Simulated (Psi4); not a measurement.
# C5H10O3 (2-hydroxymethyl-1,3-dioxane): revPBE/def2-TZVP (density fitting)

Aim: the vertical ionisation energy of C5H10O3 (2-hydroxymethyl-1,3-dioxane) at revPBE/def2-TZVP (density fitting), from 2 runs. 

The results are computed with Psi4 1.11.

### 1 The system as given

C5H10O3 has 18 atoms, charge 0, and is taken as a singlet. SMILES: `OCC1OCCCO1`. Geometry: relaxed at PBE0-D4/def2-TZVP. This is one conformer, not always the lowest.

Some bond lengths: O1–C2 1.403 Å, C2–C3 1.510 Å, C3–O4 1.404 Å, O4–C5 1.414 Å, C5–C6 1.517 Å, C6–C7 1.517 Å, C3–O8 1.393 Å, C7–O8 1.415 Å, O1–H9 0.963 Å, C2–H10 1.098 Å, C2–H11 1.091 Å, C3–H12 1.106 Å, C5–H13 1.091 Å, C5–H14 1.101 Å, C6–H15 1.094 Å, C6–H16 1.093 Å. Some angles: O1–C2–C3 111.2°, C2–C3–O4 107.1°, C2–C3–O8 108.7°, O4–C3–O8 112.1°, C3–O4–C5 111.3°, O4–C5–C6 110.1°, C5–C6–C7 108.8°, C6–C7–O8 110.4°, C3–O8–C7 111.3°, O1–C2–H10 112.3°.

### 2 A single-point energy at revPBE/def2-TZVP (density fitting)

Contents of input.in:

```
memory 2200 MB

molecule system {
  0 1
  O
  C 1 1.40338
  C 2 1.509915 1 111.2371
  O 3 1.404118 2 107.11295 1 -58.56281
  C 4 1.41439 3 111.30011 2 179.34033
  C 5 1.517175 4 110.06546 3 56.99781
  C 6 1.517403 5 108.75857 4 -52.48556
  O 3 1.392657 4 112.12603 5 -61.48136
  H 1 0.962713 2 106.70953 3 52.6632
  H 2 1.098014 1 112.26631 9 -68.42654
  H 2 1.090838 10 108.41181 1 118.91708
  H 3 1.106424 8 109.61776 7 -59.19483
  H 5 1.090787 4 106.77899 3 178.87047
  H 5 1.101208 13 108.17479 4 -117.6834
  H 6 1.093833 5 110.46652 13 67.49637
  H 6 1.09324 15 108.2282 7 -119.84487
  H 7 1.090651 8 106.6356 3 -178.7259
  H 7 1.101382 17 108.13961 8 117.57163
  symmetry c1
}

set basis def2-TZVP
set puream true
set e_convergence 1e-09
set d_convergence 1e-08
set scf_type df
set dft_radial_points 99
set dft_spherical_points 590

e_tot, wfn = energy('revpbe', return_wfn=True)
oeprop(wfn, 'MULLIKEN_CHARGES', 'MAYER_INDICES', 'WIBERG_LOWDIN_INDICES', title='REVPBE')
```

On the command line:

```
psi4 input.in input.out -n 1
```

input.out:

```text
[...]
  Running in c1 symmetry.
[...]
  Nuclear repulsion =  423.566993169902958
[...]
  Multiplicity = 1
[...]
  Nalpha       = 32
  Nbeta        = 32
[...]
    Number of basis functions: 308
[...]
   @DF-RKS iter   1:  -421.48543276335550    3.33854e-01   4.07711e-03 DIIS/ADIIS
[...]
   @DF-RKS iter  13:  -422.23055375041844   -3.45608e-11   8.54744e-09 DIIS
[...]
    Orbital Energies [Eh]
    ---------------------
    Doubly Occupied:
       1A    -18.777565     2A    -18.774995     3A    -18.755173
       4A     -9.983353     5A     -9.946392     6A     -9.944881
       7A     -9.930329     8A     -9.899305     9A     -1.004694
      10A     -0.940731    11A     -0.931376    12A     -0.737168
      13A     -0.655971    14A     -0.624032    15A     -0.575262
      16A     -0.528530    17A     -0.478178    18A     -0.463782
      19A     -0.452096    20A     -0.422231    21A     -0.404190
      22A     -0.400235    23A     -0.374642    24A     -0.372062
      25A     -0.356963    26A     -0.318862    27A     -0.302714
      28A     -0.288108    29A     -0.281734    30A     -0.234939
      31A     -0.229857    32A     -0.220879
[...]
  @DF-RKS Final Energy:  -422.23055375041844
   => Energetics <=
    Nuclear Repulsion Energy =            423.5669931699029576
    One-Electron Energy =               -1415.5419913392379385
    Two-Electron Energy =                 626.4084160456932295
    DFT Exchange-Correlation Energy =     -56.6639716267766929
    Empirical Dispersion Energy =           0.0000000000000000
    VV10 Nonlocal Energy =                  0.0000000000000000
    Total Energy =                       -422.2305537504184372
[...]
 Multipole Moments:
 ------------------------------------------------------------------------------------
     Multipole            Electronic (a.u.)      Nuclear  (a.u.)        Total (a.u.)
 ------------------------------------------------------------------------------------
 L = 1.  Multiply by 2.5417464519 to convert [e a0] to [Debye]
 Dipole X            :          0.0492593           -0.2755195           -0.2262601
 Dipole Y            :          3.4592451           -4.5017648           -1.0425197
 Dipole Z            :         -2.0611845            2.5649488            0.5037643
 Magnitude           :                                                    1.1797540
[...]
  Mulliken Charges: (a.u.)
   Center  Symbol    Alpha    Beta     Spin     Total
       1     O     4.21109  4.21109  0.00000 -0.42219
       2     C     2.96357  2.96357  0.00000  0.07285
       3     C     2.95569  2.95569  0.00000  0.08862
       4     O     4.13102  4.13102  0.00000 -0.26204
       5     C     3.01943  3.01943  0.00000 -0.03886
       6     C     3.05113  3.05113  0.00000 -0.10227
       7     C     3.01569  3.01569  0.00000 -0.03137
       8     O     4.11483  4.11483  0.00000 -0.22967
       9     H     0.35344  0.35344  0.00000  0.29312
      10     H     0.46965  0.46965  0.00000  0.06070
      11     H     0.45888  0.45888  0.00000  0.08224
[...]
```

Wall time 98 s (1 thread of Intel Xeon 6975P-C (Granite Rapids), shared host); peak memory 1.9 GiB.

### 3 The doublet cation

Contents of run_ase.py:

```python
import numpy as np
from ase.calculators.psi4 import Psi4
from ase import Atoms

atoms = Atoms(['O', 'C', 'C', 'O', 'C', 'C', 'C', 'O', 'H', 'H', 'H', 'H', 'H', 'H', 'H', 'H', 'H', 'H'], positions=[
    [3.098270, -0.218170, -0.050230],
    [2.120560, 0.555900, 0.593490],
    [0.745460, -0.042070, 0.416360],
    [0.500950, -0.114060, -0.964430],
    [-0.767410, -0.679510, -1.232810],
    [-1.852340, 0.122950, -0.539410],
    [-1.494580, 0.260570, 0.928780],
    [-0.180720, 0.765560, 1.071660],
    [2.804130, -0.335480, -0.959370],
    [2.092140, 1.587090, 0.217360],
    [2.364700, 0.583430, 1.656300],
    [0.703960, -1.066900, 0.831300],
    [-0.888350, -0.681350, -2.316870],
    [-0.784180, -1.723730, -0.883550],
    [-2.822770, -0.369180, -0.651410],
    [-1.917670, 1.115220, -0.993620],
    [-2.154890, 0.957250, 1.446610],
    [-1.567250, -0.717540, 1.429840],
])
calc = Psi4(atoms=atoms, method='revpbe', basis='def2-TZVP', memory='2200MB', num_threads=1, charge=1, multiplicity=2, label='psi4-calc', reference='uks')
calc.psi4.set_options({'puream': True, 'e_convergence': 1e-09, 'd_convergence': 1e-08, 'scf_type': 'df', 'dft_radial_points': 99, 'dft_spherical_points': 590, 'maxiter': 100})
atoms.calc = calc

print(f'energy: {atoms.get_potential_energy():.6f} eV')
```

On the command line:

```
python run_ase.py
```

psi4-calc.dat:

```text
[...]
  Running in c1 symmetry.
[...]
  Nuclear repulsion =  423.566992192466500
[...]
  Multiplicity = 2
[...]
  Nalpha       = 32
  Nbeta        = 31
[...]
    Number of basis functions: 308
[...]
   @DF-UKS iter   1:  -421.32114512663895    4.98142e-01   3.61138e-03 DIIS/ADIIS
[...]
   @DF-UKS iter  22:  -421.90361535663254   -7.10543e-12   4.32519e-09 DIIS
[...]
   @S^2 Observed:                7.516995159E-01
[...]
    Orbital Energies [Eh]
    ---------------------
    Alpha Occupied:
       1A    -19.021156     2A    -19.019286     3A    -19.007172
       4A    -10.202033     5A    -10.138990     6A    -10.138773
       7A    -10.138557     8A    -10.092350     9A     -1.234368
      10A     -1.175899    11A     -1.164032    12A     -0.939743
      13A     -0.864735    14A     -0.826095    15A     -0.786079
      16A     -0.730303    17A     -0.691300    18A     -0.674288
      19A     -0.657325    20A     -0.627806    21A     -0.605766
      22A     -0.603701    23A     -0.585137    24A     -0.578463
      25A     -0.566252    26A     -0.517163    27A     -0.507619
      28A     -0.499874    29A     -0.488556    30A     -0.462517
      31A     -0.455747    32A     -0.451037
[...]
  @DF-UKS Final Energy:  -421.90361535663254
   => Energetics <=
    Nuclear Repulsion Energy =            423.5669921924665005
    One-Electron Energy =               -1402.0897131715637443
    Two-Electron Energy =                 612.9244816828263538
    DFT Exchange-Correlation Energy =     -56.3053760603616453
    Empirical Dispersion Energy =           0.0000000000000000
    VV10 Nonlocal Energy =                  0.0000000000000000
    Total Energy =                       -421.9036153566325424
  UHF NO Occupations:
  HONO-2 :   30  A 1.9997426
  HONO-1 :   31  A 1.9997287
[...]
 Multipole Moments:
 ------------------------------------------------------------------------------------
     Multipole            Electronic (a.u.)      Nuclear  (a.u.)        Total (a.u.)
 ------------------------------------------------------------------------------------
 L = 1.  Multiply by 2.5417464519 to convert [e a0] to [Debye]
 Dipole X            :          4.2346306           -5.0012200           -0.7665894
 Dipole Y            :          0.9848135           -1.3152874           -0.3304739
 Dipole Z            :          0.1733799           -0.4225727           -0.2491928
 Magnitude           :                                                    0.8711885
[...]
```

The script printed:

```text
energy: -11480.582143 eV
```

Wall time 4.3 min (1 thread of Intel Xeon 6975P-C (Granite Rapids), shared host); peak memory 1.9 GiB.

### 4 Results

Level: revPBE/def2-TZVP (density fitting).

```
                                          quantity          value
                     singlet C5H10O3: total energy  -422.23055 Eh
                    singlet C5H10O3: dipole moment         3.00 D
                      singlet C5H10O3: HOMO energy       -6.01 eV
                      singlet C5H10O3: LUMO energy        0.52 eV
                    singlet C5H10O3: HOMO–LUMO gap        6.53 eV
                      doublet cation: total energy  -421.90362 Eh
doublet cation: HOMO energy (highest over α and β)      -11.93 eV
 doublet cation: LUMO energy (lowest over α and β)      -11.75 eV
                              doublet cation: ⟨S²⟩          0.752
vertical ionisation energy (to the doublet cation)       8.896 eV
```

**Reading.** The vertical ionisation energy comes to 8.90 eV (858 kJ/mol). The negative HOMO energy of the first species, 6.01 eV, lies 2.89 eV below that difference.
